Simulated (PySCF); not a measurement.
# CH₈OSi₃: core binding energies at several levels of theory, part 4 of 4

PySCF 2.14.0. Atoms count from 0.

### 9 Core-electron binding energies: SCAN, X2C

What the job is given:

```
{"job": {"kind": "xps", "basis": "def2-TZVP"}, "charge": 0, "multiplicity": 1}
Si     2.332503     0.113977     0.292153
Si     0.077699    -0.248862     0.818881
C     -1.158848     0.919871    -0.037406
Si    -1.743293    -0.679454    -0.874880
O     -0.572061    -1.577648    -0.032350
H      3.181968    -1.058241     0.663062
H      2.456732     0.361584    -1.178520
H      2.830115     1.323038     1.021714
H     -0.127765    -0.398072     2.292616
H     -0.720690     1.671516    -0.711102
H     -1.883219     1.413061     0.627939
H     -3.131550    -1.115303    -0.546232
H     -1.540310    -0.745219    -2.350969
```

Method: delta-SCF UKS SCAN, def2-TZVP on the ionised atom, pcseg-1 elsewhere, spin-free X2C.

The program printed:

```text
ground state, core basis on atom 0 (Si), 141 functions
  cycle   1  E = -988.17632306  |g| = 8.20e-01
  cycle   2  E = -987.61585365  |g| = 1.79e+00
  cycle   3  E = -988.30617373  |g| = 2.39e-01
  cycle   4  E = -988.31845344  |g| = 9.57e-02
  cycle   5  E = -988.32099970  |g| = 1.88e-02
  cycle   6  E = -988.32112177  |g| = 4.22e-03
  cycle   7  E = -988.32112963  |g| = 6.53e-04
  cycle   8  E = -988.32112803  |g| = 2.58e-04
  E(ground) = -988.38003141 Eh
hole in Si 1s of atom 0
  cycle   1  E = -919.37706992  |g| = 2.95e+00
  cycle   2  E = -918.63311192  |g| = 2.03e+00
  cycle   3  E = -919.70545270  |g| = 8.92e-01
  cycle   4  E = -920.26592643  |g| = 3.64e-01
  cycle   5  E = -920.29314537  |g| = 2.62e-01
  cycle   6  E = -920.32257275  |g| = 5.59e-02
  cycle   7  E = -920.32412781  |g| = 1.96e-02
  cycle   8  E = -920.32435013  |g| = 3.31e-03
  cycle   9  E = -920.32435655  |g| = 8.53e-04
  cycle  10  E = -920.32435928  |g| = 3.38e-04
  E(ion) = -920.39123444 Eh   <S^2> = 0.7522   hole on atom = 1.000   binding energy = 1850.069 eV
hole in Si 2p of atom 0
  cycle   1  E = -984.05008173  |g| = 1.18e+00
  cycle   2  E = -983.74526516  |g| = 1.10e+00
  cycle   3  E = -984.28299921  |g| = 3.83e-01
  cycle   4  E = -984.36391395  |g| = 1.72e-01
  cycle   5  E = -984.37312822  |g| = 8.36e-02
  cycle   6  E = -984.37608009  |g| = 2.97e-02
  cycle   7  E = -984.37655673  |g| = 4.15e-03
  cycle   8  E = -984.37656797  |g| = 1.31e-03
  cycle   9  E = -984.37656916  |g| = 3.74e-04
  E(ion) = -984.44826880 Eh   <S^2> = 0.7523   hole on atom = 1.003   binding energy = 106.989 eV
  2p3/2 = 106.793 eV   2p1/2 = 107.403 eV
ground state, core basis on atom 1 (Si), 141 functions
  cycle   1  E = -988.33221320  |g| = 5.31e-02
  cycle   2  E = -988.33201409  |g| = 5.57e-02
  cycle   3  E = -988.33257621  |g| = 2.14e-02
  cycle   4  E = -988.33266368  |g| = 4.28e-03
  cycle   5  E = -988.33267029  |g| = 7.96e-04
  cycle   6  E = -988.33267097  |g| = 3.04e-04
  E(ground) = -988.39123269 Eh
hole in Si 1s of atom 1
  cycle   1  E = -919.36240596  |g| = 2.95e+00
  cycle   2  E = -919.12397725  |g| = 1.88e+00
  cycle   3  E = -919.85223598  |g| = 8.08e-01
  cycle   4  E = -920.27896519  |g| = 2.69e-01
  cycle   5  E = -920.28761846  |g| = 2.23e-01
  cycle   6  E = -920.31025071  |g| = 2.27e-02
  cycle   7  E = -920.31042960  |g| = 1.51e-02
  cycle   8  E = -920.31056640  |g| = 2.25e-03
  cycle   9  E = -920.31057172  |g| = 7.05e-04
  cycle  10  E = -920.31057109  |g| = 3.30e-04
  E(ion) = -920.37754947 Eh   <S^2> = 0.7522   hole on atom = 1.000   binding energy = 1850.747 eV
hole in Si 2p of atom 1
  cycle   1  E = -984.03944596  |g| = 1.19e+00
  cycle   2  E = -983.67578771  |g| = 1.21e+00
  cycle   3  E = -984.28449024  |g| = 3.62e-01
  cycle   4  E = -984.35820238  |g| = 1.57e-01
  cycle   5  E = -984.36469197  |g| = 8.70e-02
  cycle   6  E = -984.36823193  |g| = 1.79e-02
  cycle   7  E = -984.36841630  |g| = 3.47e-03
  cycle   8  E = -984.36842354  |g| = 6.49e-04
  cycle   9  E = -984.36842339  |g| = 2.22e-04
  E(ion) = -984.43978335 Eh   <S^2> = 0.7514   hole on atom = 1.003   binding energy = 107.524 eV
  2p3/2 = 107.280 eV   2p1/2 = 107.893 eV
ground state, core basis on atom 2 (C), 139 functions
  cycle   1  E = -988.30047041  |g| = 2.45e-02
  cycle   2  E = -988.30039296  |g| = 2.88e-02
  cycle   3  E = -988.30062845  |g| = 9.67e-03
  cycle   4  E = -988.30064412  |g| = 3.48e-03
  cycle   5  E = -988.30064486  |g| = 7.01e-04
  cycle   6  E = -988.30064817  |g| = 2.51e-04
  E(ground) = -988.40143884 Eh
hole in C 1s of atom 2
  cycle   1  E = -977.06268569  |g| = 1.47e+00
  cycle   2  E = -976.30135090  |g| = 1.72e+00
  cycle   3  E = -977.53335591  |g| = 4.71e-01
  cycle   4  E = -977.58231241  |g| = 3.64e-01
  cycle   5  E = -977.63310870  |g| = 6.40e-02
  cycle   6  E = -977.63498351  |g| = 1.16e-02
  cycle   7  E = -977.63507859  |g| = 2.83e-03
  cycle   8  E = -977.63508715  |g| = 1.19e-03
  cycle   9  E = -977.63508862  |g| = 5.71e-04
  cycle  10  E = -977.63508921  |g| = 1.61e-04
  E(ion) = -977.73430248 Eh   <S^2> = 0.7679   hole on atom = 1.000   binding energy = 290.268 eV
ground state, core basis on atom 3 (Si), 141 functions
  cycle   1  E = -988.33273075  |g| = 5.39e-02
  cycle   2  E = -988.33226261  |g| = 6.66e-02
  cycle   3  E = -988.33305075  |g| = 2.41e-02
  cycle   4  E = -988.33316146  |g| = 3.73e-03
  cycle   5  E = -988.33316563  |g| = 1.11e-03
  cycle   6  E = -988.33316387  |g| = 4.06e-04
  E(ground) = -988.39241980 Eh
hole in Si 1s of atom 3
  cycle   1  E = -919.36220629  |g| = 2.95e+00
  cycle   2  E = -918.10940920  |g| = 2.06e+00
  cycle   3  E = -919.16195574  |g| = 1.24e+00
  cycle   4  E = -920.24882269  |g| = 3.07e-01
  cycle   5  E = -920.24092854  |g| = 3.68e-01
  cycle   6  E = -920.29439989  |g| = 8.27e-02
  cycle   7  E = -920.29779361  |g| = 2.23e-02
  cycle   8  E = -920.29804249  |g| = 7.57e-03
  cycle   9  E = -920.29807786  |g| = 1.87e-03
  cycle  10  E = -920.29808148  |g| = 3.84e-04
  E(ion) = -920.36544957 Eh   <S^2> = 0.7521   hole on atom = 1.000   binding energy = 1851.108 eV
hole in Si 2p of atom 3
  cycle   1  E = -984.03884090  |g| = 1.19e+00
  cycle   2  E = -983.22284556  |g| = 1.37e+00
  cycle   3  E = -984.22499844  |g| = 4.08e-01
  cycle   4  E = -984.35395104  |g| = 7.45e-02
  cycle   5  E = -984.35412387  |g| = 8.34e-02
  cycle   6  E = -984.35725896  |g| = 2.54e-02
  cycle   7  E = -984.35754310  |g| = 6.15e-03
  cycle   8  E = -984.35756350  |g| = 2.28e-03
  cycle   9  E = -984.35756855  |g| = 9.21e-04
  cycle  10  E = -984.35756680  |g| = 2.77e-04
  E(ion) = -984.42903262 Eh   <S^2> = 0.7514   hole on atom = 1.003   binding energy = 107.849 eV
  2p3/2 = 107.607 eV   2p1/2 = 108.219 eV
ground state, core basis on atom 4 (O), 139 functions
  cycle   1  E = -988.32997215  |g| = 8.16e-02
  cycle   2  E = -988.32530622  |g| = 1.77e-01
  cycle   3  E = -988.33121285  |g| = 1.13e-02
  cycle   4  E = -988.33123880  |g| = 2.61e-03
  cycle   5  E = -988.33124242  |g| = 1.02e-03
  cycle   6  E = -988.33124267  |g| = 3.06e-04
  E(ground) = -988.42885330 Eh
hole in O 1s of atom 4
  cycle   1  E = -967.74230285  |g| = 2.14e+00
  cycle   2  E = -967.21851644  |g| = 2.00e+00
  cycle   3  E = -968.45823126  |g| = 5.10e-01
  cycle   4  E = -968.54375995  |g| = 1.70e-01
  cycle   5  E = -968.55841727  |g| = 7.06e-02
  cycle   6  E = -968.56115361  |g| = 1.04e-02
  cycle   7  E = -968.56122080  |g| = 3.70e-03
  cycle   8  E = -968.56122964  |g| = 9.19e-04
  cycle   9  E = -968.56123172  |g| = 3.91e-04
  E(ion) = -968.65964702 Eh   <S^2> = 0.7623   hole on atom = 1.000   binding energy = 537.948 eV
```

It took 50 s on 1 thread of Arm Neoverse V1, shared host; peak memory 0.53 GiB.

Binding energies by hole, beside the orbital energy of the ground state; the difference holds orbital relaxation and, for a density functional, its self-interaction error:

```csv
hole,stands for,environment,ΔSCF (eV; 2p as the shell's mean),−ε (eV),⟨S²⟩
Si1s on Si0,Si0,"silicon bonded to Si, 3 H",1850.07,1794.3,0.752
Si2p on Si0,Si0,"silicon bonded to Si, 3 H",107.00,96.3,0.752
Si1s on Si1,Si1,,1850.75,1795.0,0.752
Si2p on Si1,Si1,,107.48,96.9,0.751
C1s on C2,C2,sp3 CH2 bonded to 2 Si,290.27,273.4,0.768
Si1s on Si3,Si3,,1851.11,1795.0,0.752
Si2p on Si3,Si3,,107.81,96.9,0.751
O1s on O4,O4,"oxygen bonded to 2 Si, in a 4-membered ring",537.95,516.2,0.762
```

With the spin-orbit splitting: Si0 2p3/2 106.79, 2p1/2 107.40 eV; Si1 2p3/2 107.28, 2p1/2 107.89 eV; Si3 2p3/2 107.61, 2p1/2 108.22 eV. The table gives each 2p level as the mean over the whole 2p shell (two parts 2p3/2, one part 2p1/2), which differs a little from the single hole in the log.

### 10 Core holes by ΔSCF: SCAN, non-relativistic

Same as in step 9 but for these lines:

```diff
@@ -1,2 +1,2 @@
-{"job": {"kind": "xps", "basis": "def2-TZVP"}, "charge": 0, "multiplicity": 1}
+{"job": {"kind": "xps", "x2c": false}, "charge": 0, "multiplicity": 1}
 Si     2.332503     0.113977     0.292153
```

Method: delta-SCF UKS SCAN, pcX-2 on the ionised atom, pcseg-1 elsewhere, non-relativistic.

The program printed:

```text
ground state, core basis on atom 0 (Si), 164 functions
  cycle   1  E = -986.47186229  |g| = 8.66e-01
  cycle   2  E = -985.92928547  |g| = 1.77e+00
  cycle   3  E = -986.59930791  |g| = 2.65e-01
  cycle   4  E = -986.61101796  |g| = 1.39e-01
  cycle   5  E = -986.61634961  |g| = 2.03e-02
  cycle   6  E = -986.61648665  |g| = 5.16e-03
  cycle   7  E = -986.61649543  |g| = 8.66e-04
  cycle   8  E = -986.61649145  |g| = 2.71e-04
  E(ground) = -986.67628014 Eh
hole in Si 1s of atom 0
  cycle   1  E = -917.86031640  |g| = 4.32e+00
  cycle   2  E = -917.54434916  |g| = 2.27e+00
  cycle   3  E = -918.31208608  |g| = 9.33e-01
  cycle   4  E = -918.82790521  |g| = 4.52e-01
  cycle   5  E = -918.89206551  |g| = 2.65e-01
  cycle   6  E = -918.92041649  |g| = 6.14e-02
  cycle   7  E = -918.92172770  |g| = 3.30e-02
  cycle   8  E = -918.92234543  |g| = 4.08e-03
  cycle   9  E = -918.92235670  |g| = 1.28e-03
  cycle  10  E = -918.92235689  |g| = 3.64e-04
  E(ion) = -918.98900645 Eh   <S^2> = 0.7525   hole on atom = 1.000   binding energy = 1841.865 eV
hole in Si 2p of atom 0
  cycle   1  E = -982.34960748  |g| = 1.22e+00
  cycle   2  E = -982.11860130  |g| = 1.14e+00
  cycle   3  E = -982.61137664  |g| = 3.37e-01
  cycle   4  E = -982.66869800  |g| = 1.71e-01
  cycle   5  E = -982.67829270  |g| = 7.79e-02
  cycle   6  E = -982.68082803  |g| = 2.77e-02
  cycle   7  E = -982.68121966  |g| = 5.45e-03
  cycle   8  E = -982.68123638  |g| = 1.51e-03
  cycle   9  E = -982.68123743  |g| = 3.31e-04
  E(ion) = -982.75287047 Eh   <S^2> = 0.7525   hole on atom = 1.002   binding energy = 106.761 eV
  2p3/2 = 106.563 eV   2p1/2 = 107.179 eV
ground state, core basis on atom 1 (Si), 164 functions
  cycle   1  E = -986.62610210  |g| = 3.48e-02
  cycle   2  E = -986.62613494  |g| = 2.46e-02
  cycle   3  E = -986.62628917  |g| = 7.37e-03
  cycle   4  E = -986.62630193  |g| = 2.39e-03
  cycle   5  E = -986.62630557  |g| = 7.21e-04
  cycle   6  E = -986.62630583  |g| = 1.52e-04
  E(ground) = -986.68572608 Eh
hole in Si 1s of atom 1
  cycle   1  E = -917.84322444  |g| = 4.32e+00
  cycle   2  E = -917.64087253  |g| = 2.28e+00
  cycle   3  E = -918.30356166  |g| = 9.57e-01
  cycle   4  E = -918.83871408  |g| = 3.84e-01
  cycle   5  E = -918.87811205  |g| = 2.50e-01
  cycle   6  E = -918.90545908  |g| = 4.32e-02
  cycle   7  E = -918.90593295  |g| = 2.44e-02
  cycle   8  E = -918.90629391  |g| = 4.99e-03
  cycle   9  E = -918.90630824  |g| = 1.23e-03
  cycle  10  E = -918.90630773  |g| = 4.14e-04
  E(ion) = -918.97297817 Eh   <S^2> = 0.7525   hole on atom = 1.000   binding energy = 1842.558 eV
hole in Si 2p of atom 1
  cycle   1  E = -982.33625076  |g| = 1.24e+00
  cycle   2  E = -981.98645548  |g| = 1.28e+00
  cycle   3  E = -982.59778820  |g| = 3.45e-01
  cycle   4  E = -982.66032481  |g| = 1.58e-01
  cycle   5  E = -982.66660249  |g| = 9.17e-02
  cycle   6  E = -982.67048803  |g| = 1.77e-02
  cycle   7  E = -982.67063079  |g| = 8.03e-03
  cycle   8  E = -982.67066622  |g| = 7.11e-04
  cycle   9  E = -982.67066729  |g| = 2.65e-04
  E(ion) = -982.74157499 Eh   <S^2> = 0.7517   hole on atom = 1.002   binding energy = 107.326 eV
  2p3/2 = 107.082 eV   2p1/2 = 107.700 eV
ground state, core basis on atom 2 (C), 153 functions
  cycle   1  E = -986.58434356  |g| = 4.44e-02
  cycle   2  E = -986.58429143  |g| = 2.79e-02
  cycle   3  E = -986.58444138  |g| = 1.61e-02
  cycle   4  E = -986.58450605  |g| = 4.66e-03
  cycle   5  E = -986.58451152  |g| = 9.76e-04
  cycle   6  E = -986.58451108  |g| = 3.77e-04
  E(ground) = -986.68525443 Eh
hole in C 1s of atom 2
  cycle   1  E = -975.34976540  |g| = 1.51e+00
  cycle   2  E = -974.53928793  |g| = 1.89e+00
  cycle   3  E = -975.86847720  |g| = 4.07e-01
  cycle   4  E = -975.88520041  |g| = 3.69e-01
  cycle   5  E = -975.93724697  |g| = 6.62e-02
  cycle   6  E = -975.93902226  |g| = 1.12e-02
  cycle   7  E = -975.93909791  |g| = 4.91e-03
  cycle   8  E = -975.93911482  |g| = 1.14e-03
  cycle   9  E = -975.93911659  |g| = 6.73e-04
  cycle  10  E = -975.93911773  |g| = 1.69e-04
  E(ion) = -976.03858656 Eh   <S^2> = 0.7694   hole on atom = 1.000   binding energy = 289.711 eV
ground state, core basis on atom 3 (Si), 164 functions
  cycle   1  E = -986.62685441  |g| = 3.37e-02
  cycle   2  E = -986.62683062  |g| = 2.90e-02
  cycle   3  E = -986.62698404  |g| = 1.26e-02
  cycle   4  E = -986.62701437  |g| = 5.94e-03
  cycle   5  E = -986.62702091  |g| = 1.28e-03
  cycle   6  E = -986.62702126  |g| = 3.21e-04
  E(ground) = -986.68711987 Eh
hole in Si 1s of atom 3
  cycle   1  E = -917.84361805  |g| = 4.32e+00
  cycle   2  E = -916.58939761  |g| = 2.45e+00
  cycle   3  E = -914.45643029  |g| = 2.06e+00
  cycle   4  E = -918.81164017  |g| = 4.03e-01
  cycle   5  E = -918.82998999  |g| = 3.90e-01
  cycle   6  E = -918.88513331  |g| = 1.37e-01
  cycle   7  E = -918.89395803  |g| = 3.06e-02
  cycle   8  E = -918.89443924  |g| = 1.31e-02
  cycle   9  E = -918.89452977  |g| = 4.87e-03
  cycle  10  E = -918.89454323  |g| = 7.74e-04
  cycle  11  E = -918.89454444  |g| = 2.44e-04
  E(ion) = -918.96159400 Eh   <S^2> = 0.7524   hole on atom = 1.000   binding energy = 1842.905 eV
hole in Si 2p of atom 3
  cycle   1  E = -982.33653624  |g| = 1.23e+00
  cycle   2  E = -981.58654224  |g| = 1.42e+00
  cycle   3  E = -982.54860019  |g| = 3.83e-01
  cycle   4  E = -982.65691348  |g| = 8.22e-02
  cycle   5  E = -982.65753142  |g| = 8.10e-02
  cycle   6  E = -982.66042922  |g| = 2.33e-02
  cycle   7  E = -982.66064602  |g| = 7.67e-03
  cycle   8  E = -982.66068089  |g| = 2.75e-03
  cycle   9  E = -982.66068522  |g| = 7.61e-04
  cycle  10  E = -982.66068506  |g| = 2.53e-04
  E(ion) = -982.73169710 Eh   <S^2> = 0.7517   hole on atom = 1.003   binding energy = 107.633 eV
  2p3/2 = 107.390 eV   2p1/2 = 108.008 eV
ground state, core basis on atom 4 (O), 153 functions
  cycle   1  E = -986.61533204  |g| = 8.06e-02
  cycle   2  E = -986.61258800  |g| = 1.38e-01
  cycle   3  E = -986.61606117  |g| = 2.35e-02
  cycle   4  E = -986.61614978  |g| = 6.55e-03
  cycle   5  E = -986.61616476  |g| = 1.29e-03
  cycle   6  E = -986.61616483  |g| = 3.67e-04
  E(ground) = -986.71382548 Eh
hole in O 1s of atom 4
  cycle   1  E = -966.04321802  |g| = 2.23e+00
  cycle   2  E = -965.47783664  |g| = 2.26e+00
  cycle   3  E = -966.82394214  |g| = 4.22e-01
  cycle   4  E = -966.86970639  |g| = 1.73e-01
  cycle   5  E = -966.88597237  |g| = 6.05e-02
  cycle   6  E = -966.88792910  |g| = 1.44e-02
  cycle   7  E = -966.88806104  |g| = 3.89e-03
  cycle   8  E = -966.88806970  |g| = 1.12e-03
  cycle   9  E = -966.88807133  |g| = 4.16e-04
  E(ion) = -966.98592070 Eh   <S^2> = 0.7632   hole on atom = 1.000   binding energy = 536.824 eV
```

It took 53 s on 1 thread of Arm Neoverse V1, shared host; peak memory 0.6 GiB.

Binding energies by hole, beside the orbital energy of the ground state; the difference holds orbital relaxation and, for a density functional, its self-interaction error:

```csv
hole,stands for,environment,ΔSCF (eV; 2p as the shell's mean),−ε (eV),⟨S²⟩
Si1s on Si0,Si0,"silicon bonded to Si, 3 H",1841.86,1789.1,0.753
Si2p on Si0,Si0,"silicon bonded to Si, 3 H",106.77,96.2,0.752
Si1s on Si1,Si1,,1842.56,1789.9,0.753
Si2p on Si1,Si1,,107.29,96.8,0.752
C1s on C2,C2,sp3 CH2 bonded to 2 Si,289.71,273.4,0.769
Si1s on Si3,Si3,,1842.91,1789.9,0.752
Si2p on Si3,Si3,,107.60,96.8,0.752
O1s on O4,O4,"oxygen bonded to 2 Si, in a 4-membered ring",536.82,515.9,0.763
```

With the spin-orbit splitting: Si0 2p3/2 106.56, 2p1/2 107.18 eV; Si1 2p3/2 107.08, 2p1/2 107.70 eV; Si3 2p3/2 107.39, 2p1/2 108.01 eV. The table gives each 2p level as the mean over the whole 2p shell (two parts 2p3/2, one part 2p1/2), which differs a little from the single hole in the log.

### 11 What came out

What follows sums up all 4 parts.

| quantity | value |
| --- | --- |
| point group | C1 |
| rotational constants (main isotopes) | 5.35, 1.39, 1.32 GHz |
| Si1s binding energies, SCAN/pcX-2 | Si3 1847.25, Si1 1846.90, Si0 1846.21 eV |
| Si2p binding energies, SCAN/pcX-2 | Si3 107.55, Si1 107.24, Si0 106.72 eV |
| C1s binding energies, SCAN/pcX-2 | C2 289.82 eV |
| O1s binding energies, SCAN/pcX-2 | O4 537.20 eV |
| Si1s binding energies, B3LYP/pcX-2 | Si3 1845.92, Si1 1845.53, Si0 1844.84 eV |
| Si2p binding energies, B3LYP/pcX-2 | Si3 107.53, Si1 107.20, Si0 106.69 eV |
| C1s binding energies, B3LYP/pcX-2 | C2 289.83 eV |
| O1s binding energies, B3LYP/pcX-2 | O4 536.92 eV |
| Si1s binding energies, PBE0/pcX-2 | Si3 1845.07, Si1 1844.74, Si0 1844.02 eV |
| Si2p binding energies, PBE0/pcX-2 | Si3 107.19, Si1 106.91, Si0 106.39 eV |
| C1s binding energies, PBE0/pcX-2 | C2 289.38 eV |
| O1s binding energies, PBE0/pcX-2 | O4 536.45 eV |
| Si1s binding energies, PBE/pcX-2 | Si3 1843.89, Si1 1843.56, Si0 1842.88 eV |
| Si2p binding energies, PBE/pcX-2 | Si3 106.83, Si1 106.56, Si0 106.06 eV |
| C1s binding energies, PBE/pcX-2 | C2 289.02 eV |
| O1s binding energies, PBE/pcX-2 | O4 536.20 eV |
| Si1s binding energies, HF/pcX-2 | Si3 1848.24, Si1 1847.81, Si0 1847.10 eV |
| Si2p binding energies, HF/pcX-2 | Si3 107.07, Si1 106.71, Si0 106.19 eV |
| C1s binding energies, HF/pcX-2 | C2 289.52 eV |
| O1s binding energies, HF/pcX-2 | O4 536.40 eV |
| Si1s binding energies, SCAN/pcX-1 | Si3 1847.39, Si1 1847.01, Si0 1846.23 eV |
| Si2p binding energies, SCAN/pcX-1 | Si3 107.80, Si1 107.47, Si0 106.82 eV |
| C1s binding energies, SCAN/pcX-1 | C2 289.82 eV |
| O1s binding energies, SCAN/pcX-1 | O4 537.36 eV |
| Si1s binding energies, SCAN/def2-TZVP | Si3 1851.11, Si1 1850.75, Si0 1850.07 eV |
| Si2p binding energies, SCAN/def2-TZVP | Si3 107.81, Si1 107.48, Si0 107.00 eV |
| C1s binding energies, SCAN/def2-TZVP | C2 290.27 eV |
| O1s binding energies, SCAN/def2-TZVP | O4 537.95 eV |
| Si1s binding energies, SCAN/pcX-2, non-relativistic | Si3 1842.91, Si1 1842.56, Si0 1841.86 eV |
| Si2p binding energies, SCAN/pcX-2, non-relativistic | Si3 107.60, Si1 107.29, Si0 106.77 eV |
| C1s binding energies, SCAN/pcX-2, non-relativistic | C2 289.71 eV |
| O1s binding energies, SCAN/pcX-2, non-relativistic | O4 536.82 eV |

**Reading.** Single values in the summary come from the first sound run of each kind (SCAN/pcX-2), which need not be the best level. The start of the PBE0/def2-SVP relaxation was shaken at random by about 0.01 Å, so part of the energy gained, and of the first lengths quoted, undoes that. Over 10 steps the energy fell by 0.326 eV; of the close pairs, Si3–O4 changed most, 1.630 to 1.700 Å. No frequency check was run at this level, so the end point may be a saddle. At SCAN/pcX-2: The Si2p levels kept as sound span 0.83 eV, from Si0 (silicon bonded to Si, 3 H) up to Si3. At B3LYP/pcX-2: Si3 binds its Si1s electron 1.08 eV more tightly than Si0 (silicon bonded to Si, 3 H). At B3LYP/pcX-2: Si3 binds its Si2p electron 0.84 eV more tightly than Si0 (silicon bonded to Si, 3 H). At PBE0/pcX-2: Si3 binds its Si2p electron 0.80 eV more tightly than Si0 (silicon bonded to Si, 3 H). At PBE/pcX-2: Si3 binds its Si1s electron 1.01 eV more tightly than Si0 (silicon bonded to Si, 3 H). At PBE/pcX-2: The Si2p levels kept as sound span 0.77 eV, from Si0 (silicon bonded to Si, 3 H) up to Si3. At HF/pcX-2: The Si2p levels kept as sound span 0.88 eV, from Si0 (silicon bonded to Si, 3 H) up to Si3. At SCAN/pcX-1: The Si1s levels kept as sound span 1.15 eV, from Si0 (silicon bonded to Si, 3 H) up to Si3. At SCAN/def2-TZVP: The Si2p levels kept as sound span 0.81 eV, from Si0 (silicon bonded to Si, 3 H) up to Si3. At SCAN/pcX-2, non-relativistic: Si3 binds its Si1s electron 1.04 eV more tightly than Si0 (silicon bonded to Si, 3 H).
